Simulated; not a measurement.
# LiAlH4: a trial structure relaxed, part 2 of 3

Aim: relax LiAlH4 from this start, CeAl4Ni type (Cmcm, No. 63), and see where it ends.

DFT PBE, scalar-relativistic, plane waves, PAW. Earlier steps stand in the parts before.

### 3 Rough relaxation on the coarse mesh

input.yaml reads:

```yaml
crystal:
  lattice:
    - [1.6431161975, -6.2896203071, 0.0]
    - [1.6431161975, 6.2896203071, 0.0]
    - [0.0, 0.0, 5.2697140435]
  atoms:
    - { symbol: Li, position: [0.879, 0.121, 0.25] }
    - { symbol: Li, position: [0.121, 0.879, 0.75] }
    - { symbol: Al, position: [0.228, 0.772, 0.25] }
    - { symbol: Al, position: [0.772, 0.228, 0.75] }
    - { symbol: H, position: [0.686, 0.314, 0.054] }
    - { symbol: H, position: [0.314, 0.686, 0.554] }
    - { symbol: H, position: [0.314, 0.686, 0.946] }
    - { symbol: H, position: [0.686, 0.314, 0.446] }
    - { symbol: H, position: [0.5, 0.5, 0.0] }
    - { symbol: H, position: [0.5, 0.5, 0.5] }
    - { symbol: H, position: [0.057, 0.943, 0.25] }
    - { symbol: H, position: [0.943, 0.057, 0.75] }
basis:
  ecutwfc: 420
kpoints:
  mp_grid: { grid: [6, 6, 4] }
hamiltonian:
  xc: pbe
scf:
  occupations: { method: gaussian, width: 0.1 }
  lower_state_search: "off"
output:
  forces: true
  stress: true
  eigenvalues: true
relax:
  adjacent_minimum: "off"
  f_tol: 0.04
  max_steps: 70
  cell: { stress_tol: 0.4 }
```

On the command line:

```console
dft run input.yaml --threads 1 --pin off --max-ram 2560MiB --backend cpu --events-out ev --progress --plain --runs-dir out
```

The log of the run:

```text
Warning: RAYON_NUM_THREADS=1 ignored (pool sized by the plan → 1); use --threads N
Engine: dft, x86_64-unknown-linux-gnu
Pseudopotentials: kind: paw
Pseudopotential: Li, paw, valence charge 3, recommended cutoff 420 eV (normal), Li.paw
Pseudopotential: Al, paw, valence charge 3, recommended cutoff 420 eV (normal), Al.paw
Pseudopotential: H, paw, valence charge 1, recommended cutoff 420 eV (normal), H.paw
Functional definition: PBE
  parameter kappa = 0.804
  parameter beta = 0.06672455060314922
  exchange = pbe_x(kappa = kappa, mu = beta*pi^2/3)
  correlation = pbe_c(beta = beta)
Crystal: 12 atoms, lattice volume = 108.921 Å³
Basis set: ecut = 420 eV, 2129 PW (Γ), exchange–correlation on 90×90×72 points (8 copies of the dense FFT grid, shifted against one another)
Bands: 22, of which v1, the nominal top of the filled ones, is band 10 counted from 1 (9 counted from 0)
Symmetry: 8 space group operations
Space group: Cmcm (ITA 63), of the structure as read, at distance tolerance 4.8e-5 Å
k-points: 39 of 144
Non-local potential: Li, projectors of the file, l = 0: 3, l = 1: 2, l = 2: 1
Non-local potential: Al, projectors of the file, l = 0: 2, l = 1: 2, l = 2: 1
Non-local potential: H, projectors of the file, l = 0: 2, l = 1: 1
PAW form: soft (Blöchl's): semilocal exchange-correlation on the pseudo side does not see the compensation charge
PAW one-centre angular grid: Li, 110 points (default); XC on 64 Gauss nodes
PAW one-centre angular grid: Al, 110 points (default); XC on 64 Gauss nodes
PAW one-centre angular grid: H, 110 points (default); XC on 64 Gauss nodes
Initial density: superposition of atomic densities (neutral atoms: chi_scale 0, normalization atom), corrected by the library's trained network
Initial wavefunctions: pseudopotential atomic-orbital guess
Functional: x = pbe(κ = 0.804, μ = 0.2195149727645171), c = pbe(β = 0.06672455060314922)
SCF iter   1: F=—  HF=-1604.542592 eV  |F-HF|=—  |Δ(HF+E_count)|=         —  Δρ=7.15e-3  dr2=1.16e-1  ethr=1.77e-3  ⟨swp⟩=5.9  Hψ=4991  notcnv=0  defer=55
preconditioner: auto → Kerker (q_TF=auto, 2.057 Å⁻¹)  [metal: Δε(μ)=0.038 eV  Ē_g=9.238 eV  σ=0.100 eV  W_gap=0.20  n_scr=14 (ndim 8)  ℏωp=14.2 eV  f_vac=0.000  D(μ)=3.84/eV (n_scr^D=32)]
SCF iter   2: F=—  HF=-1604.526025 eV  |F-HF|=—  |Δ(HF+E_count)|=   1.66e-2  Δρ=4.23e-3  dr2=4.65e-2  ethr=5.79e-4  ⟨swp⟩=1.0  Hψ=1170  notcnv=0  defer=74
SCF iter   3: F=—  HF=-1604.515355 eV  |F-HF|=—  |Δ(HF+E_count)|=   1.07e-2  Δρ=8.70e-4  dr2=8.53e-4  ethr=2.33e-4  ⟨swp⟩=2.1  Hψ=853  notcnv=0  defer=74
SCF iter   4: F=—  HF=-1604.515381 eV  |F-HF|=—  |Δ(HF+E_count)|=   2.51e-5  Δρ=3.06e-4  dr2=1.24e-4  ethr=4.27e-6  ⟨swp⟩=1.3  Hψ=688  notcnv=0  defer=77
SCF iter   5: F=—  HF=-1604.515396 eV  |F-HF|=—  |Δ(HF+E_count)|=   1.58e-5  Δρ=6.96e-5  dr2=1.25e-5  ethr=6.20e-7  ⟨swp⟩=1.6  Hψ=766  notcnv=0  defer=77
SCF iter   6: F=—  HF=-1604.515439 eV  |F-HF|=—  |Δ(HF+E_count)|=   4.28e-5  Δρ=2.09e-5  dr2=1.79e-6  ethr=6.27e-8  ⟨swp⟩=2.3  Hψ=1016  notcnv=0  defer=78
SCF iter   7: F=-1604.515439 eV  HF=-1604.515439 eV  |F-HF|=3.32e-8  |Δ(HF+E_count)|=   1.13e-7  Δρ=3.78e-6  dr2=4.96e-8  ethr=5.00e-10  ⟨swp⟩=8.3  Hψ=4648  notcnv=0
SCF 1 converged in 7 iterations: F = -1604.515439 eV  dr2 = 4.96e-8
relax step   1: F+E_penalty+E_count = -1604.51543907 eV  Δ(F+E_penalty+E_count) = +0.000e0 eV  max|allowed force component| = 2.172e0 eV/Å  Δτ_max = 0.0000 Å  P = -4.436 GPa  Ω = 108.921 Å³  (7 SCF iters, dr2 threshold 1.00e-7 eV, accepted)
[... from here on, the SCF cycles and remarks between the steps are left out ...]
relax step   2: F+E_penalty+E_count = -1606.43551328 eV  Δ(F+E_penalty+E_count) = -1.920e0 eV  max|allowed force component| = 1.696e0 eV/Å  Δτ_max = 0.1949 Å  P = -3.708 GPa  Ω = 103.655 Å³  energy of the carried Pulay correction = +4.635e-3 eV  (8 SCF iters, dr2 threshold 1.20e-6 eV, accepted)
relax step   3: F+E_penalty+E_count = -1607.49499080 eV  Δ(F+E_penalty+E_count) = -1.059e0 eV  max|allowed force component| = 1.399e0 eV/Å  Δτ_max = 0.1951 Å  P = +0.770 GPa  Ω = 99.564 Å³  energy of the carried Pulay correction = +8.398e-3 eV  (6 SCF iters, dr2 threshold 1.20e-6 eV, accepted)
relax step   4: F+E_penalty+E_count = -1608.31109634 eV  Δ(F+E_penalty+E_count) = -8.161e-1 eV  max|allowed force component| = 1.119e0 eV/Å  Δτ_max = 0.1949 Å  P = -0.353 GPa  Ω = 99.953 Å³  energy of the carried Pulay correction = +8.034e-3 eV  (6 SCF iters, dr2 threshold 1.20e-6 eV, accepted)
relax step   5: F+E_penalty+E_count = -1608.88104266 eV  Δ(F+E_penalty+E_count) = -5.699e-1 eV  max|allowed force component| = 8.195e-1 eV/Å  Δτ_max = 0.1950 Å  P = +0.993 GPa  Ω = 99.344 Å³  energy of the carried Pulay correction = +8.605e-3 eV  (6 SCF iters, dr2 threshold 1.20e-6 eV, accepted)
relax step   6: F+E_penalty+E_count = -1609.32913408 eV  Δ(F+E_penalty+E_count) = -4.481e-1 eV  max|allowed force component| = 4.336e-1 eV/Å  Δτ_max = 0.1950 Å  P = +0.848 GPa  Ω = 100.902 Å³  energy of the carried Pulay correction = +7.151e-3 eV  (6 SCF iters, dr2 threshold 1.20e-6 eV, accepted)
relax step   7: F+E_penalty+E_count = -1609.61934460 eV  Δ(F+E_penalty+E_count) = -2.902e-1 eV  max|allowed force component| = 2.435e-1 eV/Å  Δτ_max = 0.1561 Å  P = +1.632 GPa  Ω = 102.935 Å³  energy of the carried Pulay correction = +5.286e-3 eV  (6 SCF iters, dr2 threshold 1.20e-6 eV, accepted)
relax step   8: F+E_penalty+E_count = -1609.79446792 eV  Δ(F+E_penalty+E_count) = -1.751e-1 eV  max|allowed force component| = 1.725e-1 eV/Å  Δτ_max = 0.0948 Å  P = +1.056 GPa  Ω = 105.870 Å³  energy of the carried Pulay correction = +2.657e-3 eV  (6 SCF iters, dr2 threshold 1.20e-6 eV, accepted)
relax step   9: F+E_penalty+E_count = -1609.91851226 eV  Δ(F+E_penalty+E_count) = -1.240e-1 eV  max|allowed force component| = 1.091e-1 eV/Å  Δτ_max = 0.0995 Å  P = +0.882 GPa  Ω = 108.605 Å³  energy of the carried Pulay correction = +2.716e-4 eV  (7 SCF iters, dr2 threshold 1.20e-6 eV, accepted)
relax step  10: F+E_penalty+E_count = -1610.01211025 eV  Δ(F+E_penalty+E_count) = -9.360e-2 eV  max|allowed force component| = 1.462e-1 eV/Å  Δτ_max = 0.1506 Å  P = +0.534 GPa  Ω = 112.271 Å³  energy of the carried Pulay correction = -2.834e-3 eV  (5 SCF iters, dr2 threshold 1.20e-6 eV, accepted)
relax step  11: F+E_penalty+E_count = -1610.07403488 eV  Δ(F+E_penalty+E_count) = -6.192e-2 eV  max|allowed force component| = 1.595e-1 eV/Å  Δτ_max = 0.1401 Å  P = +0.438 GPa  Ω = 115.367 Å³  energy of the carried Pulay correction = -5.378e-3 eV  (6 SCF iters, dr2 threshold 1.20e-6 eV, accepted)
relax step  12: F+E_penalty+E_count = -1610.09113651 eV  Δ(F+E_penalty+E_count) = -1.710e-2 eV  max|allowed force component| = 4.381e-1 eV/Å  Δτ_max = 0.0984 Å  P = -0.107 GPa  Ω = 117.787 Å³  energy of the carried Pulay correction = -7.319e-3 eV  (7 SCF iters, dr2 threshold 1.20e-6 eV, accepted)
relax step  13: F+E_penalty+E_count = -1610.10729231 eV  Δ(F+E_penalty+E_count) = -1.616e-2 eV  max|allowed force component| = 2.550e-1 eV/Å  Δτ_max = 0.0985 Å  P = -0.431 GPa  Ω = 118.109 Å³  energy of the carried Pulay correction = -7.573e-3 eV  (7 SCF iters, dr2 threshold 1.20e-6 eV, accepted)
relax step  14: F+E_penalty+E_count = -1610.14813136 eV  Δ(F+E_penalty+E_count) = -4.084e-2 eV  max|allowed force component| = 2.521e-1 eV/Å  Δτ_max = 0.0451 Å  P = +0.519 GPa  Ω = 117.466 Å³  energy of the carried Pulay correction = -7.063e-3 eV  (7 SCF iters, dr2 threshold 1.20e-6 eV, accepted)
relax step  15: F+E_penalty+E_count = -1610.16630842 eV  Δ(F+E_penalty+E_count) = -1.818e-2 eV  max|allowed force component| = 1.163e-1 eV/Å  Δτ_max = 0.0445 Å  P = -0.163 GPa  Ω = 118.961 Å³  energy of the carried Pulay correction = -8.245e-3 eV  (7 SCF iters, dr2 threshold 1.20e-6 eV, accepted)
relax step  16: F+E_penalty+E_count = -1610.19627779 eV  Δ(F+E_penalty+E_count) = -2.997e-2 eV  max|allowed force component| = 3.536e-1 eV/Å  Δτ_max = 0.0991 Å  P = -0.303 GPa  Ω = 120.038 Å³  energy of the carried Pulay correction = -9.087e-3 eV  (9 SCF iters, dr2 threshold 8.45e-7 eV, accepted)
relax step  17: F+E_penalty+E_count = -1610.12645788 eV  Δ(F+E_penalty+E_count) = +6.982e-2 eV  max|allowed force component| = 6.519e-1 eV/Å  Δτ_max = 0.1959 Å  P = +0.311 GPa  Ω = 122.991 Å³  energy of the carried Pulay correction = -1.135e-2 eV  (8 SCF iters, dr2 threshold 1.20e-6 eV, rejected (line search))
relax step  18: F+E_penalty+E_count = -1610.21755715 eV  Δ(F+E_penalty+E_count) = -2.128e-2 eV  max|allowed force component| = 3.226e-1 eV/Å  Δτ_max = 0.0946 Å  P = -0.496 GPa  Ω = 121.935 Å³  energy of the carried Pulay correction = -1.055e-2 eV  (10 SCF iters, accepted)
relax step  19: F+E_penalty+E_count = -1610.24262819 eV  Δ(F+E_penalty+E_count) = -2.507e-2 eV  max|allowed force component| = 2.240e-1 eV/Å  Δτ_max = 0.0554 Å  P = -0.245 GPa  Ω = 123.837 Å³  energy of the carried Pulay correction = -1.199e-2 eV  (8 SCF iters, dr2 threshold 1.20e-6 eV, accepted)
relax step  20: F+E_penalty+E_count = -1610.24368583 eV  Δ(F+E_penalty+E_count) = -1.058e-3 eV  max|allowed force component| = 1.377e-1 eV/Å  Δτ_max = 0.0867 Å  P = +0.578 GPa  Ω = 127.966 Å³  energy of the carried Pulay correction = -1.505e-2 eV  (6 SCF iters, dr2 threshold 1.20e-6 eV, accepted)
relax step  21: F+E_penalty+E_count = -1610.26042139 eV  Δ(F+E_penalty+E_count) = -1.674e-2 eV  max|allowed force component| = 2.627e-1 eV/Å  Δτ_max = 0.0663 Å  P = -0.539 GPa  Ω = 130.675 Å³  energy of the carried Pulay correction = -1.700e-2 eV  (6 SCF iters, dr2 threshold 1.20e-6 eV, accepted)
relax step  22: F+E_penalty+E_count = -1610.26628401 eV  Δ(F+E_penalty+E_count) = -5.863e-3 eV  max|allowed force component| = 1.491e-1 eV/Å  Δτ_max = 0.0437 Å  P = +0.173 GPa  Ω = 130.280 Å³  energy of the carried Pulay correction = -1.671e-2 eV  (5 SCF iters, dr2 threshold 1.20e-6 eV, accepted)
relax step  23: F+E_penalty+E_count = -1610.26678167 eV  Δ(F+E_penalty+E_count) = -4.977e-4 eV  max|allowed force component| = 5.022e-2 eV/Å  Δτ_max = 0.0366 Å  P = +0.014 GPa  Ω = 129.338 Å³  energy of the carried Pulay correction = -1.604e-2 eV  (5 SCF iters, dr2 threshold 1.20e-6 eV, rejected (line search))
relax step  24: F+E_penalty+E_count = -1610.26972372 eV  Δ(F+E_penalty+E_count) = -3.440e-3 eV  max|allowed force component| = 1.264e-2 eV/Å  Δτ_max = 0.0202 Å  P = +0.038 GPa  Ω = 129.925 Å³  energy of the carried Pulay correction = -1.646e-2 eV  (6 SCF iters, accepted)
relax step  25: F+E_penalty+E_count = -1610.72715512 eV  Δ(F+E_penalty+E_count) = -4.574e-1 eV  max|allowed force component| = 2.121e-1 eV/Å  Δτ_max = 0.0000 Å  P = +1.428 GPa  Ω = 129.925 Å³  stress off target by 4.01e0 GPa  SCF on the basis re-selected at this cell (its energy is not comparable with the rows above)  (6 SCF iters)
relax step  26: F+E_penalty+E_count = -1610.78042748 eV  Δ(F+E_penalty+E_count) = -5.327e-2 eV  max|allowed force component| = 1.989e-1 eV/Å  Δτ_max = 0.0238 Å  P = +1.203 GPa  Ω = 131.904 Å³  energy of the carried Pulay correction = -1.714e-3 eV  (6 SCF iters, dr2 threshold 1.20e-6 eV, accepted)
relax step  27: F+E_penalty+E_count = -1610.84774445 eV  Δ(F+E_penalty+E_count) = -6.732e-2 eV  max|allowed force component| = 8.673e-2 eV/Å  Δτ_max = 0.0461 Å  P = +0.979 GPa  Ω = 135.725 Å³  energy of the carried Pulay correction = -5.441e-3 eV  (6 SCF iters, dr2 threshold 1.20e-6 eV, accepted)
relax step  28: F+E_penalty+E_count = -1610.91042866 eV  Δ(F+E_penalty+E_count) = -6.268e-2 eV  max|allowed force component| = 5.662e-2 eV/Å  Δτ_max = 0.0476 Å  P = +0.544 GPa  Ω = 140.701 Å³  energy of the carried Pulay correction = -1.105e-2 eV  (5 SCF iters, dr2 threshold 1.20e-6 eV, accepted)
relax step  29: F+E_penalty+E_count = -1610.94971745 eV  Δ(F+E_penalty+E_count) = -3.929e-2 eV  max|allowed force component| = 1.132e-1 eV/Å  Δτ_max = 0.0184 Å  P = +0.158 GPa  Ω = 144.367 Å³  energy of the carried Pulay correction = -1.571e-2 eV  (6 SCF iters, dr2 threshold 1.20e-6 eV, accepted)
relax step  30: F+E_penalty+E_count = -1610.96407892 eV  Δ(F+E_penalty+E_count) = -1.436e-2 eV  max|allowed force component| = 5.741e-2 eV/Å  Δτ_max = 0.0360 Å  P = +0.200 GPa  Ω = 148.064 Å³  energy of the carried Pulay correction = -2.096e-2 eV  (6 SCF iters, dr2 threshold 1.20e-6 eV, accepted)
relax step  31: F+E_penalty+E_count = -1610.96333739 eV  Δ(F+E_penalty+E_count) = +7.415e-4 eV  max|allowed force component| = 1.376e-2 eV/Å  Δτ_max = 0.0091 Å  P = +0.024 GPa  Ω = 149.856 Å³  energy of the carried Pulay correction = -2.373e-2 eV  (5 SCF iters, dr2 threshold 5.24e-7 eV, accepted)
relax step  32: F+E_penalty+E_count = -1610.99815616 eV  Δ(F+E_penalty+E_count) = -3.482e-2 eV  max|allowed force component| = 2.061e-2 eV/Å  Δτ_max = 0.0000 Å  P = +0.054 GPa  Ω = 149.856 Å³  stress off target by 2.09e-1 GPa  SCF on the basis re-selected at this cell (its energy is not comparable with the rows above)  (5 SCF iters)
basis re-selected at this cell: Δ(F+E_penalty+E_count) = -3.482e-2 eV, ΔP = +0.030 GPa vs the last step (what re-selecting the basis moved, of the pressure what is left beyond the Pulay correction that the steps carried, after the strain that the cell walked since its last selection, with what the two solves' SCF thresholds leave and, on support functions, any second-order correction that the steps lacked; it is no measure of the basis error at this ecutwfc). The dense FFT grid was sized anew with the basis: this SCF ran on 75×75×36 points, the steps before it on 64×64×36, so part of this shift can come from that change (see relax.cell in the input reference). This SCF's stress stands 2.09e-1 GPa from its target on what of the cell is left free (relax.cell.stress_tol is 4.00e-1 GPa) and its largest allowed force component is 2.06e-2 eV/Å (relax.f_tol is 4.00e-2 eV/Å): within both
SCF converged after 5 iterations
Free energy (F): -1610.998156 eV
Harris-Foulkes:  -1610.998156 eV  (|F-HF|=3.07e-10)
Internal energy: -1610.990077 eV  (E = F + TS)
E sigma→0 (E₀):  -1610.994117 eV
Entropy (-TS):   -0.008079 eV (-0.673 meV/atom)
Fermi energy:    0.830057 eV
--- Per-component energies (eV) ---
  E_band       = -239.880958
  E_kinetic    = 198.823476
  E_local      = -549.802439  (includes V_loc(G=0)·N_el)
  E_nonlocal   = -34.306532
  E_hartree    = 180.260868
  E_xc         = -172.084853
  E_vxc        = -177.172682  (∫ρ·V_xc dr)
  E_paw        = -980.973332  (= ΣΔE_a)
  E_vpaw       = -37.934719  (= ΣTr[D̂ρ^β])
  E_aug_tail   = -0.009788  (compensation charges beyond the density's cutoff)
  E_ewald      = -252.897478
  E_smearing   = -0.008079  (= −TS)
  E_closure    = -0.000000  (closes the sum)
  Σ components = -1610.998156   (vs F -1610.998156, Δ=0.00e0)
--- Forces (eV/Å), atoms counted from 1 ---
  atom   1  Li     0.00000000     0.01383383     0.00000000
  atom   2  Li     0.00000000    -0.01383383     0.00000000
  atom   3  Al     0.00000000     0.01151074     0.00000000
  atom   4  Al     0.00000000    -0.01151074     0.00000000
  atom   5  H     -0.00000000     0.00411692     0.00025372
  atom   6  H     -0.00000000    -0.00411692     0.00025372
  atom   7  H     -0.00000000    -0.00411692    -0.00025372
  atom   8  H     -0.00000000     0.00411692    -0.00025372
  atom   9  H      0.00000000     0.00000000     0.00000000
  atom  10  H      0.00000000     0.00000000     0.00000000
  atom  11  H      0.00000000    -0.02060767     0.00000000
  atom  12  H      0.00000000     0.02060767     0.00000000
  max |Σ_I F_I| component: 1.27e-21 eV/Å
--- Stress (GPa, compression-positive) ---
        0.010056       0.000000       0.000000
        0.000000       0.209002       0.000000
        0.000000       0.000000      -0.058438
  P = ⅓ Tr σ = 0.0535 GPa (0.535 kbar)
--- Band table (eV; the first three rows and the last of 39) ---
  k-point 0: bands = ["-43.7944", "-43.7653", "-9.6487", "-8.7590", "-5.2493", "-4.6625", "-3.9717", "-3.7713", "-2.5747", "-1.6147", "1.5533", "2.8609", "3.8218", "3.8979", "5.0935", "5.8182", "5.9035", "8.0905", "8.3654", "9.0704", "9.1221", "10.5112"]
  k-point 1: bands = ["-43.7902", "-43.7696", "-9.4916", "-8.8355", "-5.3885", "-4.8273", "-4.1049", "-3.8053", "-2.4259", "-1.8120", "2.4718", "2.9067", "3.3666", "4.4836", "5.5227", "5.7320", "6.2513", "7.8183", "8.5165", "9.2239", "9.6493", "9.6501"]
  k-point 2: bands = ["-43.7799", "-43.7799", "-9.1262", "-9.1262", "-5.2972", "-5.2972", "-3.9670", "-3.9670", "-2.1505", "-2.1505", "2.8741", "2.8741", "4.4883", "4.4883", "6.0339", "6.0339", "6.7970", "6.7970", "8.3730", "8.3730", "9.4406", "9.4406"]
  k-point 38: bands = ["-43.7799", "-43.7799", "-9.1260", "-9.1260", "-5.3059", "-5.3059", "-3.9337", "-3.9337", "-2.2013", "-2.2013", "3.3534", "3.3534", "3.9779", "3.9779", "5.3938", "5.3938", "7.7728", "7.7728", "8.4331", "8.4331", "9.6645", "9.6645"]
--- Relaxed structure (30 steps of the walk, 28 accepted, 2 SCFs on fresh bases) ---
  F+E_penalty+E_count = -1610.99815616 eV   max|allowed force component| = 2.061e-2 eV/Å   (the final SCF, on the basis selected at the relaxed cell)
  cell:  # Å, volume = 149.8563 Å³
    - [1.3098948570178561, -10.81266225538534, 0.0]
    - [1.3098948570178561, 10.81266225538534, 0.0]
    - [0.0, 0.0, 5.290247190839413]
  atoms:
    - { symbol: Li, position: [1.0092025835324345, -0.009202583532434305, 0.25] }
    - { symbol: Li, position: [-0.009202583532434305, 1.0092025835324345, 0.75] }
    - { symbol: Al, position: [0.1778913978007825, 0.8221086021992177, 0.25] }
    - { symbol: Al, position: [0.8221086021992177, 0.1778913978007825, 0.75] }
    - { symbol: H, position: [0.6976947938944325, 0.30230520610556777, 0.035519994839463824] }
    - { symbol: H, position: [0.30230520610556777, 0.6976947938944325, 0.535519994839464] }
    - { symbol: H, position: [0.30230520610556777, 0.6976947938944325, 0.964480005160536] }
    - { symbol: H, position: [0.6976947938944325, 0.30230520610556777, 0.464480005160536] }
    - { symbol: H, position: [0.5000000000000001, 0.5000000000000001, -1.097291340451718e-19] }
    - { symbol: H, position: [0.5000000000000001, 0.5000000000000001, 0.5] }
    - { symbol: H, position: [0.10465773921859478, 0.8953422607814052, 0.25] }
    - { symbol: H, position: [0.8953422607814052, 0.10465773921859478, 0.75] }
```

Wall time 2.7 min (1 thread of Intel Xeon Platinum 8375C at 2.90GHz (Ice Lake), shared host); peak memory 0.62 GiB.

Step by step:

| step | energy from step 1 (eV/cell) | largest force component (eV/Å) | pressure (GPa) | volume (Å³) |
| --- | --- | --- | --- | --- |
| 1 | 0.0000 | 2.1715 | -4.44 | 108.92 |
| 2 | -1.9201 | 1.6956 | -3.71 | 103.65 |
| 3 | -2.9796 | 1.3988 | 0.77 | 99.56 |
| 4 | -3.7957 | 1.1195 | -0.35 | 99.95 |
| 5 | -4.3656 | 0.8195 | 0.99 | 99.34 |
| 6 | -4.8137 | 0.4336 | 0.85 | 100.90 |
| 7 | -5.1039 | 0.2435 | 1.63 | 102.94 |
| 8 | -5.2790 | 0.1725 | 1.06 | 105.87 |
| 9 | -5.4031 | 0.1091 | 0.88 | 108.60 |
| 10 | -5.4967 | 0.1462 | 0.53 | 112.27 |
| 11 | -5.5586 | 0.1595 | 0.44 | 115.37 |
| 12 | -5.5757 | 0.4381 | -0.11 | 117.79 |
| 13 | -5.5919 | 0.2550 | -0.43 | 118.11 |
| 14 | -5.6327 | 0.2521 | 0.52 | 117.47 |
| 15 | -5.6509 | 0.1163 | -0.16 | 118.96 |
| 16 | -5.6808 | 0.3536 | -0.30 | 120.04 |
| 17 | -5.6110 | 0.6519 | 0.31 | 122.99 |
| 18 | -5.7021 | 0.3226 | -0.50 | 121.94 |
| 19 | -5.7272 | 0.2240 | -0.25 | 123.84 |
| 20 | -5.7282 | 0.1377 | 0.58 | 127.97 |
| 21 | -5.7450 | 0.2627 | -0.54 | 130.67 |
| 22 | -5.7508 | 0.1491 | 0.17 | 130.28 |
| 23 | -5.7513 | 0.0502 | 0.01 | 129.34 |
| 24 | -5.7543 | 0.0126 | 0.04 | 129.92 |
| 25 | -6.2117 | 0.2121 | 1.43 | 129.92 |
| 26 | -6.2650 | 0.1989 | 1.20 | 131.90 |
| 27 | -6.3323 | 0.0867 | 0.98 | 135.72 |
| 28 | -6.3950 | 0.0566 | 0.54 | 140.70 |
| 29 | -6.4343 | 0.1132 | 0.16 | 144.37 |
| 30 | -6.4486 | 0.0574 | 0.20 | 148.06 |
| 31 | -6.4479 | 0.0138 | 0.02 | 149.86 |
| 32 | -6.4827 | 0.0206 | 0.05 | 149.86 |

Step 1 is the start. Steps 25, 32 each repeat the geometry before them on a plane-wave basis chosen anew, so the energy can jump there without any move. Steps 17, 23 were tried and not accepted.

Lengths and angles in the start's conventional setting:

|  | before | after | change |
| --- | --- | --- | --- |
| a (Å) | 3.286 | 2.620 | -20.3 % |
| b (Å) | 12.579 | 21.625 | +71.9 % |
| c (Å) | 5.270 | 5.290 | +0.4 % |
| volume (Å³/atom) | 9.08 | 12.49 | +37.6 % |
| shortest distance (Å) | 1.933 | 1.584 | -18.1 % |
| space group (0.01 Å) | Cmcm | Cmcm | same |

Forces and stress were held to the start's 8 operations: a distortion of lower symmetry was not tested.

(Continued in part 3 of 3.)
